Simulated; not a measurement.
Run this with the program, Python API and show what comes out.

`energy_ch4f2nsi.py`
```python
# -*- coding: utf-8 -*-
from pathlib import Path
import json

import dft as az
from ase import Atoms
import numpy as np


def main():
    atoms = Atoms(["C", "Si", "N", "F", "F", "H", "H", "H", "H"], positions=[
        (-0.7172, 1.1412, -0.614),
        (0.4634, -0.0134, -0.1658),
        (-0.1028, -0.9234, 1.1309),
        (0.7871, -1.032, -1.3578),
        (1.8324, 0.6854, 0.2422),
        (-1.1409, 1.89, 0.1152),
        (-1.074, 1.2403, -1.6463),
        (-0.6922, -1.5865, 0.7733),
        (0.7328, -1.448, 1.5052),
    ])
    molecule = az.Crystal.molecule_from_ase(atoms)

    base = (
        molecule.calculation()
        .basis(gaussian="6-31G*")
        .functional("lc_wpbe")
        .spin("collinear", total=1)
        .forces()
        .orbitals()
    )
    outcome = base.run(threads=1, pin="off", runs_dir="runs")
    data = outcome.report

    print(f"E = {data['free_energy_ev']:.6f} eV = {data['free_energy_ev'] / 27.211386246:.7f} Ha")
    print("converged:", data["converged"], " doubts:", data["published_state_doubts"] or "none")

    state = data["mean_field"]["state"]
    print(f"mean field: {state['energy']['hartree']:.7f} Ha, <S^2> = {abs(state['spin_squared']):.4f}, stability: {state.get('stability', {}).get('kind')}")

    symbols = [site.symbol for site in molecule.cartesian_sites]
    print("forces (eV/A)")
    for symbol, f in zip(symbols, data["forces_ev_ang"]):
        print(f"  {symbol:2s} {f[0]:9.4f} {f[1]:9.4f} {f[2]:9.4f}")

    charges = data["charge_distribution"]
    dipole = np.array(charges["dipole_moment_e_ang"]) * 4.803205
    print("dipole (D): {:.3f} {:.3f} {:.3f}, length {:.3f}".format(*dipole, np.linalg.norm(dipole)))
    print("atom  Mulliken   Lowdin")
    for symbol, m, l in zip(symbols, charges["mulliken_charges_e"], charges["lowdin_charges_e"]):
        print(f"{symbol:4s} {m:9.3f} {l:8.3f}")

    lines = Path(data["orbitals_path"]).read_text().splitlines()
    field_of = lambda key: [line.split("=")[1].strip() for line in lines if line.startswith(key)]
    orbitals = [(27.211386 * float(e), s, float(n)) for e, s, n in zip(field_of("Ene="), field_of("Spin="), field_of("Occup="))]
    homo = max(e for e, _, n in orbitals if n > 0.5)
    lumo = min(e for e, _, n in orbitals if n < 0.5)
    print(f"HOMO {homo:.3f} eV, LUMO {lumo:.3f} eV, gap {lumo - homo:.3f} eV")
    with open("ch4f2nsi.json", "w") as handle:
        json.dump({k: data[k] for k in ("free_energy_ev", "reference_energy_ev", "n_occupied", "n_virtual")}, handle, indent=1)


if __name__ == "__main__":
    main()
```

```console
$ python energy_ch4f2nsi.py
E = -15898.270459 eV = -584.2506631 Ha
converged: True  doubts: none
mean field: -584.2506631 Ha, <S^2> = 0.7536, stability: minimum
forces (eV/A)
  C    -2.7851    3.1909   -0.8861
  Si    1.7894   -1.4296    0.4498
  N     3.5551    0.5487    2.2200
  F     0.1755    0.0923   -0.5205
  F     0.4967    0.0816    0.1201
  H     0.4850   -0.9486   -0.9013
  H    -0.0156    0.1274    0.3781
  H    -2.3351   -2.3241   -0.7846
  H    -1.3658    0.6614   -0.0756
dipole (D): -1.443 -0.405 -0.175, length 1.509
atom  Mulliken   Lowdin
C       -0.521   -0.294
Si       0.957    0.103
N       -0.845   -0.468
F       -0.354   -0.090
F       -0.346   -0.071
H        0.211    0.172
H        0.207    0.161
H        0.352    0.230
H        0.339    0.258
HOMO -10.583 eV, LUMO 0.023 eV, gap 10.607 eV
```

`ch4f2nsi.json`, as written:
```json
{
 "free_energy_ev": -15898.270459409061,
 "reference_energy_ev": -15898.270459409061,
 "n_occupied": [
  25,
  24
 ],
 "n_virtual": [
  62,
  63
 ]
}
```

Reading the output:
- Total energies depend on the basis set; only differences at equal settings carry meaning.
- The geometry is a force-field or estimated start, not a minimum of this method, and the basis set is short of its limit.
- The Löwdin charges here are taken after orthogonalising the functions within each atom; they differ from plain Löwdin charges, and their signs can be unphysical.
- Levels such as HOMO and LUMO are orbital energies: with these approximate functionals they aren't the ionisation energy and electron affinity, and their gap isn't the fundamental gap.
- Hardware and time: 5.5 s on 1 thread of Arm Neoverse V2, with other jobs on the host, peak memory 0.26 GiB.
